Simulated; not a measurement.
CH7B3O, SMILES BBOCB: vertical energies of changing the electron count, run with the Python package of the program (0.2.0).

`ch7b3o.py`:
```python
# -*- coding: utf-8 -*-
import dft as az

config = {
    'basis_set': 'cc-pVDZ',
    'functional': 'PBE',
}


def single_point(molecule, charge=0, unpaired=0):
    calc = (
        molecule.calculation()
        .basis(gaussian=config['basis_set'])
        .functional(config['functional'])
    )
    if charge:
        calc = calc.charge(charge)
    if unpaired:
        calc = calc.spin('collinear', total=unpaired)
    report = calc.run(threads=1).report
    if report['published_state_doubts']:
        print('  doubts:', report['published_state_doubts'])
    return report['free_energy_ev']


def main():
    geometry_ang = [
        ('B', (-2.0563, 1.1529, 0.4691)),
        ('B', (-1.0875, 0.6589, -0.7359)),
        ('O', (0.3341, 0.5814, -0.5048)),
        ('C', (0.7552, -0.7133, -0.0642)),
        ('B', (2.2474, -0.8192, 0.1741)),
        ('H', (-3.2637, 1.3014, 0.2458)),
        ('H', (-1.6467, 1.4865, 1.5229)),
        ('H', (-1.4792, 0.4144, -1.8084)),
        ('H', (0.4308, -1.4651, -0.7953)),
        ('H', (0.1735, -0.9685, 0.9236)),
        ('H', (2.6505, -1.0841, 1.2849)),
        ('H', (3.0188, -0.6005, -0.6777)),
    ]
    mol = az.Crystal.molecule()
    for symbol, xyz in geometry_ang:
        mol = mol.atom(symbol, xyz)

    parent = single_point(mol, 0, 0)
    cation = single_point(mol, 1, 1)
    print(f'E(N)   = {parent:.5f} eV')
    print(f'E(N-1) = {cation:.5f} eV  (1 unpaired)')
    print(f'vertical ionisation energy {cation - parent:.3f} eV')


if __name__ == '__main__':
    main()
```

What does it cost to change the electron count at this fixed geometry?

At this unrelaxed geometry removing an electron costs 8.89 eV.

The run itself:

```console
$ python ch7b3o.py
E(N)   = -5216.38862 eV
E(N-1) = -5207.49643 eV  (1 unpaired)
vertical ionisation energy 8.892 eV
```

Total energies depend on the basis set; only differences at equal settings carry meaning. The geometry is a force-field or estimated start, not a minimum of this method, and the basis set is short of its limit. All parts are taken at fixed geometry, without zero-point energy. At an unrelaxed start these energies can be a whole eV from those at the minimum, and a small affinity can change sign. Timing: 4.4 s on 1 thread of AMD EPYC 9R45 96-Core Processor (Zen 5), on a shared host, peak memory 0.26 GiB.
